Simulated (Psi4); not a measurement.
**TiO2 (titanium dioxide) at UMP2/def2-SVP (density fitting, density fitting for correlation)**

Aim: the vertical ionisation energy of TiO2 (titanium dioxide) at UMP2/def2-SVP (density fitting, density fitting for correlation), from 2 runs. 

The results are computed with Psi4 1.11.

1 further run of the same task is left out (set aside as unsound or not needed).

**1. The molecule**

TiO2 has 3 atoms, charge 0, and is taken as a singlet. As SMILES, `[O]=[Ti]=[O]`. The coordinates come from a PBE0-D4/def2-TZVP relaxation.

Bond lengths: O1–Ti2 1.628 Å, Ti2–O3 1.628 Å. Angles: O1–Ti2–O3 111.8°.

**2. A single-point energy at UMP2/def2-SVP (density fitting, density fitting for correlation)**

The input, input.json:

```json
{
  "schema_name": "qcschema_input",
  "schema_version": 1,
  "molecule": {
    "schema_name": "qcschema_molecule",
    "schema_version": 2,
    "symbols": ["O", "Ti", "O"],
    "geometry": [1.74043776, 1.75517762, 0.84017224, 0.25511303, -0.92974525, 0.62663318, -1.99573976, -0.82543237, -1.46680542],
    "molecular_charge": 0,
    "molecular_multiplicity": 1
  },
  "driver": "energy",
  "model": {
    "method": "mp2",
    "basis": "def2-SVP"
  },
  "keywords": {
    "reference": "uhf",
    "scf_type": "disk_df",
    "freeze_core": true,
    "mp2_type": "df"
  }
}
```

Command:

```bash
psi4 --qcschema input.json -n 1 --memory 1600MB
```

stdout:

```text
Psi4 1.11 release

   => Loading Basis Set <=

    Name: DEF2-SVP
    Role: ORBITAL
    Keyword: BASIS

         ---------------------------------------------------------
                                   SCF
                              UHF Reference
                        1 Threads,   1525 MiB Core
         ---------------------------------------------------------

  ==> Geometry <==

    Molecular point group: cs
    Full point group: Cs

    Geometry (in Bohr), charge = 0, multiplicity = 1:

       Center              X                  Y                   Z               Mass
    ------------   -----------------  -----------------  -----------------  -----------------
         O            1.608581393064     2.228956307176     0.000000000000    15.994914619570
         TI           0.366495408045    -0.584906110811     0.000000000000    47.947941980000
         O           -2.707224366711    -0.475583755215     0.000000000000    15.994914619570

  Running in cs symmetry.

  Rotational constants: A =      1.05458  B =      0.29018  C =      0.22756 [cm^-1]
  Rotational constants: A =  31615.64637  B =   8699.23451  C =   6822.09437 [MHz]
  Nuclear repulsion =  127.009919192192925

  Charge       = 0
  Multiplicity = 1
  Electrons    = 38
  Nalpha       = 19
  Nbeta        = 19

  ==> Algorithm <==

  SCF Algorithm Type is DISK_DF.
  DIIS enabled.
  MOM disabled.
  Fractional occupation disabled.
  Guess Type is SAD.
  Energy threshold   = 1.00e-08
  Density threshold  = 1.00e-08
  Integral threshold = 1.00e-12

  ==> Primary Basis <==

  Basis Set: DEF2-SVP
    Blend: DEF2-SVP
    Number of shells: 23
    Number of basis functions: 59
    Number of Cartesian functions: 66
    Spherical Harmonics?: true
    Max angular momentum: 3

   => Loading Basis Set <=

    Name: (DEF2-SVP AUX)
    Role: JKFIT
    Keyword: DF_BASIS_SCF

  ==> Integral Setup <==

  ==> DiskDFJK: Density-Fitted J/K Matrices <==

    J tasked:                  Yes
    K tasked:                  Yes
    wK tasked:                  No
    Integrals threads:           1
    Memory [MiB]:             1144
    Algorithm:                Core
    Integral Cache:           NONE
    Schwarz Cutoff:          1E-12
    Fitting Condition:       1E-10

   => Auxiliary Basis Set <=

  Basis Set: (DEF2-SVP AUX)
    Blend: DEF2-UNIVERSAL-JKFIT
    Number of shells: 108
    Number of basis functions: 418
    Number of Cartesian functions: 563
    Spherical Harmonics?: true
    Max angular momentum: 6

  Minimum eigenvalue in the overlap matrix is 2.4532942136E-02.
  Reciprocal condition number of the overlap matrix is 7.7198798672E-03.
    Using symmetric orthogonalization.

  ==> Pre-Iterations <==

  SCF Guess: Superposition of Atomic Densities via on-the-fly atomic UHF (no occupation information).

   -------------------------
    Irrep   Nso     Nmo
   -------------------------
     A'        41      41
     A"        18      18
   -------------------------
    Total      59      59
   -------------------------

  ==> Iterations <==

                           Total Energy        Delta E     RMS |[F,P]|

   @DF-UHF iter SAD:  -996.23085011041121   -9.96231e+02   0.00000e+00
   @DF-UHF iter   1:  -997.15386187715990   -9.23012e-01   2.64267e-02 ADIIS/DIIS
   @DF-UHF iter   2:  -990.04412970800206    7.10973e+00   1.00642e-01 ADIIS
   @DF-UHF iter   3:  -997.44864659356801   -7.40452e+00   2.37545e-02 ADIIS/DIIS
   @DF-UHF iter   4:  -997.85522606518293   -4.06579e-01   2.39171e-03 ADIIS/DIIS
   @DF-UHF iter   5:  -997.85990366719943   -4.67760e-03   3.97235e-04 ADIIS/DIIS
   @DF-UHF iter   6:  -997.86016006528121   -2.56398e-04   2.13692e-04 ADIIS/DIIS
   @DF-UHF iter   7:  -997.86024447605075   -8.44108e-05   1.28367e-04 ADIIS/DIIS
   @DF-UHF iter   8:  -997.86028364537322   -3.91693e-05   4.45119e-05 DIIS
   @DF-UHF iter   9:  -997.86029529009363   -1.16447e-05   1.49836e-05 DIIS
   @DF-UHF iter  10:  -997.86029684932737   -1.55923e-06   6.41899e-06 DIIS
   @DF-UHF iter  11:  -997.86029718403972   -3.34712e-07   2.90805e-06 DIIS
   @DF-UHF iter  12:  -997.86029725852154   -7.44818e-08   1.01702e-06 DIIS
   @DF-UHF iter  13:  -997.86029726534605   -6.82451e-09   4.39359e-07 DIIS
   @DF-UHF iter  14:  -997.86029726704476   -1.69871e-09   1.20814e-07 DIIS
   @DF-UHF iter  15:  -997.86029726714162   -9.68612e-11   5.97214e-08 DIIS
   @DF-UHF iter  16:  -997.86029726716413   -2.25100e-11   2.46076e-08 DIIS
   @DF-UHF iter  17:  -997.86029726716811   -3.97904e-12   5.45228e-09 DIIS
  Energy and wave function converged.

  ==> Post-Iterations <==

   @Spin Contamination Metric:   3.552713679E-15
   @S^2 Expected:                0.000000000E+00
   @S^2 Observed:                3.552713679E-15
   @S   Expected:                0.000000000E+00
   @S   Observed:                0.000000000E+00

    Orbital Energies [Eh]
    ---------------------

    Alpha Occupied:

       1Ap  -183.402500     2Ap   -21.567216     3Ap   -20.493379
       4Ap   -20.493338     5Ap   -17.942529     1App  -17.941201
       6Ap   -17.940795     7Ap    -2.972197     8Ap    -1.922743
       9Ap    -1.908607     2App   -1.891961    10Ap    -1.139521
      11Ap    -1.120415    12Ap    -0.504116    13Ap    -0.485161
       3App   -0.454630     4App   -0.431486    14Ap    -0.426394
      15Ap    -0.401516

    Alpha Virtual:

      16Ap    -0.023147     5App    0.077056    17Ap     0.089017
      18Ap     0.102129    19Ap     0.157861     6App    0.171947
       7App    0.232280    20Ap     0.264164    21Ap     0.343632
      22Ap     0.362142    23Ap     0.758583     8App    0.788021
      24Ap     0.796422     9App    0.823724    25Ap     0.898146
      26Ap     1.192225    27Ap     1.302516    28Ap     1.355813
      10App    1.362629    29Ap     1.377898    11App    1.412445
      30Ap     1.451238    31Ap     1.518740    12App    1.676756
      32Ap     1.694355    13App    1.731417    14App    1.736585
      33Ap     1.744077    34Ap     2.070329    35Ap     2.307261
      15App    3.061943    36Ap     3.072011    37Ap     3.089098
      16App    3.119961    38Ap     3.122575    39Ap     3.163723
      17App    3.337215    40Ap     3.377970    18App    3.450844
      41Ap     3.541968

    Beta Occupied:

       1Ap  -183.402500     2Ap   -21.567216     3Ap   -20.493379
       4Ap   -20.493338     5Ap   -17.942529     1App  -17.941201
       6Ap   -17.940795     7Ap    -2.972197     8Ap    -1.922743
       9Ap    -1.908607     2App   -1.891961    10Ap    -1.139521
      11Ap    -1.120415    12Ap    -0.504116    13Ap    -0.485161
       3App   -0.454630     4App   -0.431486    14Ap    -0.426394
      15Ap    -0.401516

    Beta Virtual:

      16Ap    -0.023147     5App    0.077056    17Ap     0.089017
      18Ap     0.102129    19Ap     0.157861     6App    0.171947
       7App    0.232280    20Ap     0.264164    21Ap     0.343632
      22Ap     0.362142    23Ap     0.758583     8App    0.788021
      24Ap     0.796422     9App    0.823724    25Ap     0.898146
      26Ap     1.192225    27Ap     1.302516    28Ap     1.355813
      10App    1.362629    29Ap     1.377898    11App    1.412445
      30Ap     1.451238    31Ap     1.518740    12App    1.676756
      32Ap     1.694355    13App    1.731417    14App    1.736585
      33Ap     1.744077    34Ap     2.070329    35Ap     2.307261
      15App    3.061943    36Ap     3.072011    37Ap     3.089098
      16App    3.119961    38Ap     3.122575    39Ap     3.163723
      17App    3.337215    40Ap     3.377970    18App    3.450844
      41Ap     3.541968

    Final Occupation by Irrep:
             Ap   App
    DOCC [    15,    4 ]
    SOCC [     0,    0 ]
    NA   [    15,    4 ]
    NB   [    15,    4 ]

  @DF-UHF Final Energy:  -997.86029726716811

   => Energetics <=

    Nuclear Repulsion Energy =            127.0099191921929247
    One-Electron Energy =               -1622.8610224793969792
    Two-Electron Energy =                 497.9908060200359614
    Total Energy =                       -997.8602972671681073

  UHF NO Occupations:
  HONO-2 :   13 Ap 2.0000000
  HONO-1 :   14 Ap 2.0000000
  HONO-0 :   15 Ap 2.0000000
  LUNO+0 :   16 Ap 0.0000000
  LUNO+1 :   17 Ap 0.0000000
  LUNO+2 :    5App 0.0000000
  LUNO+3 :   18 Ap 0.0000000

Computation Completed

Properties will be evaluated at   0.000000,   0.000000,   0.000000 [a0]

Properties computed using the SCF density matrix

 Multipole Moments:

 ------------------------------------------------------------------------------------
     Multipole            Electronic (a.u.)      Nuclear  (a.u.)        Total (a.u.)
 ------------------------------------------------------------------------------------

 L = 1.  Multiply by 2.5417464519 to convert [e a0] to [Debye]
 Dipole X            :          2.3941951           -0.7262448            1.6679503
 Dipole Y            :         -3.8212844            1.1590460           -2.6622384
 Dipole Z            :          0.0000000            0.0000000            0.0000000
 Magnitude           :                                                    3.1415874

 ------------------------------------------------------------------------------------

	total time  =          1 seconds =       0.02 minutes

  //>>>>>>>>>>>>>>>>>>>>>>>>>>>>>>>>>>>//
  //               DFMP2               //
  //<<<<<<<<<<<<<<<<<<<<<<<<<<<<<<<<<<<//

   => Loading Basis Set <=

    Name: (DEF2-SVP AUX)
    Role: RIFIT
    Keyword: DF_BASIS_MP2

	 --------------------------------------------------------
	                          DF-MP2
	      2nd-Order Density-Fitted Moller-Plesset Theory
	              UMP2 Wavefunction,   1 Threads

	 --------------------------------------------------------

	 --------------------------------------------------------
	                 NBF =    59, NAUX =   239
	 --------------------------------------------------------
	   CLASS    FOCC     OCC    AOCC    AVIR     VIR    FVIR
	   ALPHA      11      19       8      40      40       0
	    BETA      11      19       8      40      40       0
	 --------------------------------------------------------

	-----------------------------------------------------------
	 ==================> DF-MP2 Energies <====================
	-----------------------------------------------------------
	 Reference Energy          =    -997.8602972671681073 [Eh]
	 Singles Energy            =      -0.0000000000000000 [Eh]
	 Same-Spin Energy          =      -0.1778227876960863 [Eh]
	 Opposite-Spin Energy      =      -0.4053642210400231 [Eh]
	 Correlation Energy        =      -0.5831870087361095 [Eh]
	 Total Energy              =    -998.4434842759042112 [Eh]
	-----------------------------------------------------------
	 ================> DF-SCS-MP2 Energies <==================
	-----------------------------------------------------------
	 SCS Same-Spin Scale       =       0.3333333333333333 [-]
	 SCS Opposite-Spin Scale   =       1.2000000000000000 [-]
	 SCS Same-Spin Energy      =      -0.0592742625653621 [Eh]
	 SCS Opposite-Spin Energy  =      -0.4864370652480277 [Eh]
	 SCS Correlation Energy    =      -0.5457113278133898 [Eh]
	 SCS Total Energy          =    -998.4060085949814720 [Eh]
	-----------------------------------------------------------

	total time  =          0 seconds =       0.00 minutes

    Psi4 run time: 0:00:01.13
```

The result, in JSON:

```text
{
 "driver": "energy",
 "model": {
  "method": "mp2",
  "basis": "def2-SVP"
 },
 "success": true,
 "return_result": -998.4434842759042,
 "properties": {
  "calcinfo_nbasis": 59,
  "calcinfo_nmo": 59,
  "calcinfo_nalpha": 19,
  "calcinfo_nbeta": 19,
  "calcinfo_natom": 3,
  "nuclear_repulsion_energy": 127.00991919219292,
  "return_energy": -998.4434842759042,
  "scf_one_electron_energy": -1622.861022479397,
  "scf_two_electron_energy": 497.99080602003596,
  "scf_dipole_moment": [1.6679503227111465, -2.6622383739417623, 0.0],
  "scf_total_energy": -997.8602972671681,
  "scf_iterations": 17,
  "mp2_same_spin_correlation_energy": -0.17782278769608634,
  "mp2_opposite_spin_correlation_energy": -0.4053642210400231,
  "mp2_singles_energy": -5.0940368241310035e-28,
  "mp2_doubles_energy": -0.5831870087361095,
  "mp2_correlation_energy": -0.5831870087361095,
  "mp2_total_energy": -998.4434842759042
 }
}
```

It took 2.1 s on 1 thread of Intel Xeon Platinum 8488C (Sapphire Rapids), shared host; peak memory 0.22 GiB.

[end of part 1 of 2]
